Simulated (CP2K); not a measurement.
**C2H2Cl2Sn (SMILES C#[C][SnH]([Cl])[Cl]) at AM1**

Aim: the vertical ionisation energy of C2H2Cl2Sn at AM1, from 2 runs. 

The calculation is run with CP2K 2026.2.

7 further runs of the same task are left out: 5 that didn't finish, 2 set aside as unsound or not needed.

## 1. The structure to begin with

C2H2Cl2Sn has 7 atoms, charge 0, and is taken as a singlet. As SMILES, `C#[C][SnH]([Cl])[Cl]`. The coordinates come from a PBE0-D4/def2-TZVP relaxation.

Bond lengths: C1–C2 1.205 Å, C2–Sn3 2.058 Å, Sn3–Cl4 2.309 Å, Sn3–Cl5 2.309 Å, C1–H6 1.067 Å, Sn3–H7 1.691 Å. Angles: C1–C2–Sn3 179.2°, C2–Sn3–Cl4 107.9°, C2–Sn3–Cl5 107.9°, Cl4–Sn3–Cl5 106.8°, C2–C1–H6 179.7°, C2–Sn3–H7 115.3°, Cl4–Sn3–H7 109.3°, Cl5–Sn3–H7 109.3°.

## 2. The energy at AM1

gas.inp reads:

```
&GLOBAL
 PROJECT_NAME gas
 RUN_TYPE ENERGY
 PRINT_LEVEL MEDIUM
&END GLOBAL

&FORCE_EVAL
 METHOD Quickstep
 &DFT
  # Quickstep
  &QS
   METHOD AM1
   EPS_DEFAULT 1.0E-10
   &SE
    &COULOMB
     CUTOFF [angstrom] 50
     RC_RANGE [angstrom] 0
    &END COULOMB
    &EXCHANGE
     CUTOFF [angstrom] 50
     RC_RANGE [angstrom] 0
    &END EXCHANGE
   &END SE
  &END QS
  &POISSON
   PERIODIC NONE
   POISSON_SOLVER ANALYTIC
  &END POISSON
  &SCF
   SCF_GUESS ATOMIC
   EPS_SCF 1.0E-06
   MAX_SCF 150
   ADDED_MOS 2
   &DIAGONALIZATION
    ALGORITHM STANDARD
   &END DIAGONALIZATION
   &MIXING
    METHOD DIRECT_P_MIXING
    ALPHA 0.4
   &END MIXING
  &END SCF
  &PRINT
   &MOMENTS
    PERIODIC F
    REFERENCE COM
    MAX_MOMENT 1
   &END MOMENTS
   &MO ON
    ENERGIES T
    OCCUPATION_NUMBERS T
    NDIGITS 6
    &EACH
     QS_SCF 0
    &END EACH
    ADD_LAST NUMERIC
   &END MO
   &HIRSHFELD OFF
   &END HIRSHFELD
  &END PRINT
 &END DFT
 &SUBSYS
  # vacuum box
  &CELL
   ABC 17 16.4 14.9
   PERIODIC NONE
  &END CELL
  &COORD
   UNIT bohr
   C     -3.1520632     2.5505634     0.7303791
   C     -1.4076570     1.1194738     0.4242435
   Sn     1.5756536    -1.3313121    -0.0478101
   Cl     0.3097261    -4.4709030    -2.8005741
   Cl     4.8002823     0.8473532    -2.0210621
   H     -4.6965363     3.8189475     0.9926731
   H      2.6864347    -2.6626241     2.6359790
  &END COORD
  &TOPOLOGY
   &CENTER_COORDINATES
   &END CENTER_COORDINATES
  &END TOPOLOGY
 &END SUBSYS
&END FORCE_EVAL
```

The run is started by

```console
$ OMP_NUM_THREADS=1 cp2k.psmp gas.inp > gas.out
```

Output:

```text
CP2K| version string:                                       CP2K version 2026.2
[...]
 GLOBAL| Method name                                                        CP2K
[...]
 GLOBAL| Run type                                                         ENERGY
[...]
                             - Atoms:                                          7
[...]
                             - Spherical basis functions:                     22
[...]
 Number of electrons:                                                         28
[...]
     1 P_Mix/Diag. 0.40E+00    0.0     0.94021453       -36.2904653594 -3.63E+01
[...]
    17 DIIS/Diag.  0.16E-06    0.0     0.00000087       -40.9582926939 -2.01E-11
  *** SCF run converged in    17 steps ***
  Core-core repulsion energy [eV]:                           1433.19057040518896
  Core Hamiltonian energy [eV]:                             -1812.99341206852228
  Two-electron integral energy [eV]:                        -1469.45796588002258
  Electronic energy [eV]:                                   -2547.72239500853402
  Total energy [eV]:                                        -1114.53182460334483
  Atomic reference energy [eV]:                              1114.49489177544251
  Heat of formation [kcal/mol]:                                -0.85169131188485
[...]
 SE_DIPOLE| Moment [Debye]          1.05980842      -0.47871352      -2.84730886
 SE_DIPOLE| Derivative [a.u.]       0.00000000       0.00000000       0.00000000
 ENERGY| Total FORCE_EVAL ( QS ) energy [hartree]            -40.958292693916412
[...]
```

Run time: 0.22 s. Hardware: 1 thread of Arm Neoverse V2, shared host.

## 3. The doublet cation

calc.inp reads:

```
&global
 project calc
 run_type ENERGY
 print_level MEDIUM
&end global

&force_eval
 method QUICKSTEP
 &dft
  charge 1
  multiplicity 2
  lsd T
  &qs
   method AM1
   eps_default 1.0E-10
   &se
    &coulomb
     cutoff [angstrom] 50
     rc_range [angstrom] 0
    &end coulomb
    &exchange
     cutoff [angstrom] 50
     rc_range [angstrom] 0
    &end exchange
   &end se
  &end qs
  &poisson
   periodic NONE
   poisson_solver ANALYTIC
  &end poisson
  &scf
   scf_guess ATOMIC
   eps_scf 1.0E-06
   max_scf 40
   &ot
    minimizer CG
    preconditioner FULL_SINGLE_INVERSE
   &end ot
   &outer_scf
    eps_scf 1.0E-06
    max_scf 10
   &end outer_scf
  &end scf
  &print
   &moments
    periodic F
    reference COM
    max_moment 1
   &end moments
   &mo_cubes
    nlumo 3
    nhomo -1
    write_cube F
   &end mo_cubes
   &hirshfeld OFF
   &end hirshfeld
  &end print
 &end dft
 &subsys
  &cell
   abc 17 16.4 14.9
   periodic NONE
  &end cell
  &coord
   UNIT bohr
   C     -3.1520632     2.5505634     0.7303791
   C     -1.4076570     1.1194738     0.4242435
   Sn     1.5756536    -1.3313121    -0.0478101
   Cl     0.3097261    -4.4709030    -2.8005741
   Cl     4.8002823     0.8473532    -2.0210621
   H     -4.6965363     3.8189475     0.9926731
   H      2.6864347    -2.6626241     2.6359790
  &end coord
  &topology
   &center_coordinates
   &end center_coordinates
  &end topology
 &end subsys
&end force_eval
```

The run is started by

```console
$ OMP_NUM_THREADS=1 cp2k.psmp -i calc.inp > calc.out 2>&1
```

Output:

```text
CP2K| version string:                                       CP2K version 2026.2
[...]
 GLOBAL| Method name                                                        CP2K
[...]
 GLOBAL| Run type                                                         ENERGY
[...]
                             - Atoms:                                          7
[...]
                             - Spherical basis functions:                     22
[...]
 Number of electrons:                                                         14
[...]
     1 OT CG       0.80E-01    0.0     0.18240975       -36.1082944599 -3.61E+01
[...]
    23 OT CG       0.39E+00    0.0     0.00000066       -40.5478292044 -1.30E-10
  *** SCF run converged in    23 steps ***
  Core-core repulsion energy [eV]:                           1433.19057040518896
  Core Hamiltonian energy [eV]:                             -1767.18676664979375
  Two-electron integral energy [eV]:                        -1538.73269757206640
  Electronic energy [eV]:                                   -2536.55311543582684
  Total energy [eV]:                                        -1103.36254503063788
  Atomic reference energy [eV]:                              1114.49489177544251
  Heat of formation [kcal/mol]:                               256.71803492957685
[...]
 SE_DIPOLE| Moment [Debye]          7.59672050      -5.65072361      -5.24658409
 SE_DIPOLE| Derivative [a.u.]       0.00000000       0.00000000       0.00000000
 *** WARNING in qs_scf_post_se.F:140 :: Printing of MO cube files not ***
 *** implemented for Semi-Empirical method.                           ***
 ENERGY| Total FORCE_EVAL ( QS ) energy [hartree]            -40.547829204386247
[...]
```

It took 1.6 s on 1 thread of Arm Neoverse V2, shared host.

## 4. Results

Level: AM1.

```
                                          quantity           value
                   singlet C2H2Cl2Sn: total energy    -40.95829 Eh
                  singlet C2H2Cl2Sn: dipole moment          3.08 D
                    singlet C2H2Cl2Sn: HOMO energy       -11.54 eV
                    singlet C2H2Cl2Sn: LUMO energy        -2.19 eV
                  singlet C2H2Cl2Sn: HOMO–LUMO gap         9.35 eV
              singlet C2H2Cl2Sn: heat of formation   -0.9 kcal/mol
                      doublet cation: total energy    -40.54783 Eh
                 doublet cation: heat of formation  256.7 kcal/mol
vertical ionisation energy (to the doublet cation)       11.169 eV
```

**Reading.** The vertical ionisation energy comes to 11.17 eV (258 kcal/mol).
